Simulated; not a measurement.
# 135-atom supercell of perovskite BaZrO3

Aim: the perfect cell at several levels of theory (PBEsol, HSE06 and r²SCAN), as the reference that defects and stacks are counted from.

Method: density functional theory, PAW datasets, plane waves.

## 1. The starting cell

135 atoms (27 Ba, 27 Zr, 81 O); a = 12.543 Å, b = 12.543 Å, c = 12.543 Å, α = 90.00°, β = 90.00°, γ = 90.00°.

The runs, in order: (2) PBEsol single point at the single k point (¼, ¼, ¼), on 1 × data-centre GPU with 8 threads; (3) HSE06 single point at the single k point (¼, ¼, ¼), on 1 × data-centre GPU with 8 threads; (4) r²SCAN single point at the single k point (¼, ¼, ¼), on 1 × data-centre GPU with 8 threads.

## 2. Single point with PBEsol

in.yaml reads:

```yaml
crystal:
  lattice:
    - [12.542941, 0.000000, 0.000000]
    - [0.000000, 12.542941, 0.000000]
    - [0.000000, 0.000000, 12.542941]
  atoms:
    - { symbol: Ba, position: [0.000000, 0.000000, 0.000000] }
    - { symbol: Ba, position: [0.000000, 0.000000, 0.333333] }
    - { symbol: Ba, position: [0.000000, 0.000000, 0.666667] }
    - { symbol: Ba, position: [0.000000, 0.333333, 0.000000] }
    - { symbol: Ba, position: [0.000000, 0.333333, 0.333333] }
    - { symbol: Ba, position: [0.000000, 0.333333, 0.666667] }
    - { symbol: Ba, position: [0.000000, 0.666667, 0.000000] }
    - { symbol: Ba, position: [0.000000, 0.666667, 0.333333] }
    - { symbol: Ba, position: [0.000000, 0.666667, 0.666667] }
    - { symbol: Ba, position: [0.333333, 0.000000, 0.000000] }
    - { symbol: Ba, position: [0.333333, 0.000000, 0.333333] }
    - { symbol: Ba, position: [0.333333, 0.000000, 0.666667] }
    - { symbol: Ba, position: [0.333333, 0.333333, 0.000000] }
    - { symbol: Ba, position: [0.333333, 0.333333, 0.333333] }
    - { symbol: Ba, position: [0.333333, 0.333333, 0.666667] }
    - { symbol: Ba, position: [0.333333, 0.666667, 0.000000] }
    - { symbol: Ba, position: [0.333333, 0.666667, 0.333333] }
    - { symbol: Ba, position: [0.333333, 0.666667, 0.666667] }
    - { symbol: Ba, position: [0.666667, 0.000000, 0.000000] }
    - { symbol: Ba, position: [0.666667, 0.000000, 0.333333] }
    - { symbol: Ba, position: [0.666667, 0.000000, 0.666667] }
    - { symbol: Ba, position: [0.666667, 0.333333, 0.000000] }
    - { symbol: Ba, position: [0.666667, 0.333333, 0.333333] }
    - { symbol: Ba, position: [0.666667, 0.333333, 0.666667] }
    - { symbol: Ba, position: [0.666667, 0.666667, 0.000000] }
    - { symbol: Ba, position: [0.666667, 0.666667, 0.333333] }
    - { symbol: Ba, position: [0.666667, 0.666667, 0.666667] }
    - { symbol: Zr, position: [0.166667, 0.166667, 0.166667] }
    - { symbol: Zr, position: [0.166667, 0.166667, 0.500000] }
    - { symbol: Zr, position: [0.166667, 0.166667, 0.833333] }
    - { symbol: Zr, position: [0.166667, 0.500000, 0.166667] }
    - { symbol: Zr, position: [0.166667, 0.500000, 0.500000] }
    - { symbol: Zr, position: [0.166667, 0.500000, 0.833333] }
    - { symbol: Zr, position: [0.166667, 0.833333, 0.166667] }
    - { symbol: Zr, position: [0.166667, 0.833333, 0.500000] }
    - { symbol: Zr, position: [0.166667, 0.833333, 0.833333] }
    - { symbol: Zr, position: [0.500000, 0.166667, 0.166667] }
    - { symbol: Zr, position: [0.500000, 0.166667, 0.500000] }
    - { symbol: Zr, position: [0.500000, 0.166667, 0.833333] }
    - { symbol: Zr, position: [0.500000, 0.500000, 0.166667] }
    - { symbol: Zr, position: [0.500000, 0.500000, 0.500000] }
    - { symbol: Zr, position: [0.500000, 0.500000, 0.833333] }
    - { symbol: Zr, position: [0.500000, 0.833333, 0.166667] }
    - { symbol: Zr, position: [0.500000, 0.833333, 0.500000] }
    - { symbol: Zr, position: [0.500000, 0.833333, 0.833333] }
    - { symbol: Zr, position: [0.833333, 0.166667, 0.166667] }
    - { symbol: Zr, position: [0.833333, 0.166667, 0.500000] }
    - { symbol: Zr, position: [0.833333, 0.166667, 0.833333] }
    - { symbol: Zr, position: [0.833333, 0.500000, 0.166667] }
    - { symbol: Zr, position: [0.833333, 0.500000, 0.500000] }
    - { symbol: Zr, position: [0.833333, 0.500000, 0.833333] }
    - { symbol: Zr, position: [0.833333, 0.833333, 0.166667] }
    - { symbol: Zr, position: [0.833333, 0.833333, 0.500000] }
    - { symbol: Zr, position: [0.833333, 0.833333, 0.833333] }
    - { symbol: O, position: [0.166667, 0.166667, 0.000000] }
    - { symbol: O, position: [0.166667, 0.166667, 0.333333] }
    - { symbol: O, position: [0.166667, 0.166667, 0.666667] }
    - { symbol: O, position: [0.166667, 0.500000, 0.000000] }
    - { symbol: O, position: [0.166667, 0.500000, 0.333333] }
    - { symbol: O, position: [0.166667, 0.500000, 0.666667] }
    - { symbol: O, position: [0.166667, 0.833333, 0.000000] }
    - { symbol: O, position: [0.166667, 0.833333, 0.333333] }
    - { symbol: O, position: [0.166667, 0.833333, 0.666667] }
    - { symbol: O, position: [0.500000, 0.166667, 0.000000] }
    - { symbol: O, position: [0.500000, 0.166667, 0.333333] }
    - { symbol: O, position: [0.500000, 0.166667, 0.666667] }
    - { symbol: O, position: [0.500000, 0.500000, 0.000000] }
    - { symbol: O, position: [0.500000, 0.500000, 0.333333] }
    - { symbol: O, position: [0.500000, 0.500000, 0.666667] }
    - { symbol: O, position: [0.500000, 0.833333, 0.000000] }
    - { symbol: O, position: [0.500000, 0.833333, 0.333333] }
    - { symbol: O, position: [0.500000, 0.833333, 0.666667] }
    - { symbol: O, position: [0.833333, 0.166667, 0.000000] }
    - { symbol: O, position: [0.833333, 0.166667, 0.333333] }
    - { symbol: O, position: [0.833333, 0.166667, 0.666667] }
    - { symbol: O, position: [0.833333, 0.500000, 0.000000] }
    - { symbol: O, position: [0.833333, 0.500000, 0.333333] }
    - { symbol: O, position: [0.833333, 0.500000, 0.666667] }
    - { symbol: O, position: [0.833333, 0.833333, 0.000000] }
    - { symbol: O, position: [0.833333, 0.833333, 0.333333] }
    - { symbol: O, position: [0.833333, 0.833333, 0.666667] }
    - { symbol: O, position: [0.000000, 0.166667, 0.166667] }
    - { symbol: O, position: [0.000000, 0.166667, 0.500000] }
    - { symbol: O, position: [0.000000, 0.166667, 0.833333] }
    - { symbol: O, position: [0.000000, 0.500000, 0.166667] }
    - { symbol: O, position: [0.000000, 0.500000, 0.500000] }
    - { symbol: O, position: [0.000000, 0.500000, 0.833333] }
    - { symbol: O, position: [0.000000, 0.833333, 0.166667] }
    - { symbol: O, position: [0.000000, 0.833333, 0.500000] }
    - { symbol: O, position: [0.000000, 0.833333, 0.833333] }
    - { symbol: O, position: [0.333333, 0.166667, 0.166667] }
    - { symbol: O, position: [0.333333, 0.166667, 0.500000] }
    - { symbol: O, position: [0.333333, 0.166667, 0.833333] }
    - { symbol: O, position: [0.333333, 0.500000, 0.166667] }
    - { symbol: O, position: [0.333333, 0.500000, 0.500000] }
    - { symbol: O, position: [0.333333, 0.500000, 0.833333] }
    - { symbol: O, position: [0.333333, 0.833333, 0.166667] }
    - { symbol: O, position: [0.333333, 0.833333, 0.500000] }
    - { symbol: O, position: [0.333333, 0.833333, 0.833333] }
    - { symbol: O, position: [0.666667, 0.166667, 0.166667] }
    - { symbol: O, position: [0.666667, 0.166667, 0.500000] }
    - { symbol: O, position: [0.666667, 0.166667, 0.833333] }
    - { symbol: O, position: [0.666667, 0.500000, 0.166667] }
    - { symbol: O, position: [0.666667, 0.500000, 0.500000] }
    - { symbol: O, position: [0.666667, 0.500000, 0.833333] }
    - { symbol: O, position: [0.666667, 0.833333, 0.166667] }
    - { symbol: O, position: [0.666667, 0.833333, 0.500000] }
    - { symbol: O, position: [0.666667, 0.833333, 0.833333] }
    - { symbol: O, position: [0.166667, 0.000000, 0.166667] }
    - { symbol: O, position: [0.166667, 0.000000, 0.500000] }
    - { symbol: O, position: [0.166667, 0.000000, 0.833333] }
    - { symbol: O, position: [0.166667, 0.333333, 0.166667] }
    - { symbol: O, position: [0.166667, 0.333333, 0.500000] }
    - { symbol: O, position: [0.166667, 0.333333, 0.833333] }
    - { symbol: O, position: [0.166667, 0.666667, 0.166667] }
    - { symbol: O, position: [0.166667, 0.666667, 0.500000] }
    - { symbol: O, position: [0.166667, 0.666667, 0.833333] }
    - { symbol: O, position: [0.500000, 0.000000, 0.166667] }
    - { symbol: O, position: [0.500000, 0.000000, 0.500000] }
    - { symbol: O, position: [0.500000, 0.000000, 0.833333] }
    - { symbol: O, position: [0.500000, 0.333333, 0.166667] }
    - { symbol: O, position: [0.500000, 0.333333, 0.500000] }
    - { symbol: O, position: [0.500000, 0.333333, 0.833333] }
    - { symbol: O, position: [0.500000, 0.666667, 0.166667] }
    - { symbol: O, position: [0.500000, 0.666667, 0.500000] }
    - { symbol: O, position: [0.500000, 0.666667, 0.833333] }
    - { symbol: O, position: [0.833333, 0.000000, 0.166667] }
    - { symbol: O, position: [0.833333, 0.000000, 0.500000] }
    - { symbol: O, position: [0.833333, 0.000000, 0.833333] }
    - { symbol: O, position: [0.833333, 0.333333, 0.166667] }
    - { symbol: O, position: [0.833333, 0.333333, 0.500000] }
    - { symbol: O, position: [0.833333, 0.333333, 0.833333] }
    - { symbol: O, position: [0.833333, 0.666667, 0.166667] }
    - { symbol: O, position: [0.833333, 0.666667, 0.500000] }
    - { symbol: O, position: [0.833333, 0.666667, 0.833333] }
  symmetry: { detect: false }
kpoints:
  mp_grid: { grid: [1, 1, 1], shift: [0.25, 0.25, 0.25] }
hamiltonian:
  xc: pbesol
scf:
  occupations: { method: fermi_dirac, width: 0.01 }
output:
  forces: true
  eigenvalues: true
  stress: true
  populations: true
  eigenstates: { kpoints: [[0.25, 0.25, 0.25]], e_range: [-6.0, 6.0], localisation: true }
```

Only the run's report was kept, not its log:

| item | value |
| --- | --- |
| plane waves | 38497 |
| k points | 1 |
| bands | 675 |
| electrons | 1080 |
| SCF iterations | 9 |
| free energy (eV) | -315440.8412 |
| E at zero smearing (eV) | -315440.8412 |
| Fermi energy (eV) | 11.476 |
| largest force (eV/Å) | 0.000 on atom 28 |
| pressure (GPa) | -0.05 |

Wall time 26 s (1 × data-centre GPU with 8 threads, shared host); peak host memory 4.7 GiB.

At the single k point (¼, ¼, ¼) the filled levels end at 9.694 eV and the empty ones begin at 13.257 eV, a spacing of 3.56 eV.

Frontier states and how far they spread:

| level (eV) | spin | filling | atoms sharing it | main element | its share | largest atom |
| --- | --- | --- | --- | --- | --- | --- |
| -0.05 | both | 2.00 | 70.1 | O | 0.97 | – |
| -0.04 | both | 2.00 | 57.7 | O | 0.97 | – |
| -0.04 | both | 2.00 | 61.8 | O | 0.97 | – |
| -0.04 | both | 2.00 | 62.0 | O | 0.97 | – |
| 0.00 | both | 2.00 | 84.2 | O | 0.98 | – |
| 3.56 | both | 0.00 | 70.8 | Zr | 0.58 | – |
| 3.59 | both | 0.00 | 75.0 | Zr | 0.56 | – |
| 3.59 | both | 0.00 | 75.0 | Zr | 0.56 | – |

## 3. HSE06 on the same atoms

in.yaml, as its differences from that of step 2:

```diff
@@ -145,3 +145,3 @@
 hamiltonian:
-  xc: pbesol
+  xc: hse06
 scf:
@@ -151,3 +151,2 @@
   eigenvalues: true
-  stress: true
   populations: true
```

Only the run's report was kept, not its log:

| item | value |
| --- | --- |
| plane waves | 38497 |
| k points | 1 |
| bands | 675 |
| electrons | 1080 |
| SCF iterations | 17 |
| outer exchange loops | 2 |
| free energy (eV) | -319990.0297 |
| E at zero smearing (eV) | -319990.0297 |
| Fermi energy (eV) | 11.387 |
| largest force (eV/Å) | 0.000 on atom 28 |

Wall time 2.6 min (1 × data-centre GPU with 8 threads, shared host); peak host memory 8.4 GiB.

Spacing of the frontier levels at the single k point (¼, ¼, ¼): 5.15 eV (8.814 to 13.962 eV).

Frontier states and how far they spread:

| level (eV) | spin | filling | atoms sharing it | main element | its share | largest atom |
| --- | --- | --- | --- | --- | --- | --- |
| -0.05 | both | 2.00 | 59.6 | O | 0.97 | – |
| -0.04 | both | 2.00 | 72.1 | O | 0.98 | – |
| -0.04 | both | 2.00 | 78.0 | O | 0.98 | – |
| -0.04 | both | 2.00 | 78.5 | O | 0.98 | – |
| 0.00 | both | 2.00 | 84.1 | O | 0.98 | – |
| 5.15 | both | 0.00 | 71.2 | Zr | 0.58 | – |
| 5.16 | both | 0.00 | 75.1 | Zr | 0.56 | – |
| 5.16 | both | 0.00 | 75.1 | Zr | 0.56 | – |

## 4. r²SCAN on the same atoms

in.yaml, as its differences from that of step 3:

```diff
@@ -145,3 +145,3 @@
 hamiltonian:
-  xc: hse06
+  xc: r2scan
 scf:
```

From the report of the run (the log itself wasn't saved):

| item | value |
| --- | --- |
| plane waves | 50061 |
| k points | 1 |
| bands | 675 |
| electrons | 1080 |
| SCF iterations | 8 |
| free energy (eV) | -320636.1467 |
| E at zero smearing (eV) | -320636.1467 |
| Fermi energy (eV) | 11.622 |
| largest force (eV/Å) | 0.000 on atom 28 |

Run time: 36 s. Hardware: 1 × data-centre GPU with 8 threads, shared host; peak host memory 7.5 GiB.

Spacing of the frontier levels at the single k point (¼, ¼, ¼): 4.16 eV (9.542 to 13.703 eV).

The states next to the gap (eigenstates.tsv), from the top filled level:

| level (eV) | spin | filling | atoms sharing it | main element | its share | largest atom |
| --- | --- | --- | --- | --- | --- | --- |
| -0.04 | both | 2.00 | 57.9 | O | 0.97 | – |
| -0.04 | both | 2.00 | 58.1 | O | 0.98 | – |
| -0.04 | both | 2.00 | 60.5 | O | 0.98 | – |
| -0.04 | both | 2.00 | 60.8 | O | 0.98 | – |
| 0.00 | both | 2.00 | 84.1 | O | 0.98 | – |
| 4.16 | both | 0.00 | 67.9 | Zr | 0.60 | – |
| 4.18 | both | 0.00 | 71.6 | Zr | 0.57 | – |
| 4.18 | both | 0.00 | 71.6 | Zr | 0.57 | – |

## 5. Results

```
 level           time  top filled to lowest empty (eV)  energy (eV/atom)  pressure (GPa)
PBEsol     26 s (GPU)                             3.56        -2336.5988           -0.05
 HSE06  2.6 min (GPU)                             5.15        -2370.2965               -
r²SCAN     36 s (GPU)                             4.16        -2375.0826               -
```

**In words.** At the same k points, PBEsol gives a spacing 1.58 eV smaller and r²SCAN gives a spacing 0.99 eV smaller than the 5.15 eV of HSE06. The price of HSE06 is about 6 times the time of PBEsol here. With one k point the spacing samples only the states that fold onto it, so it can exceed the gap over the zone.
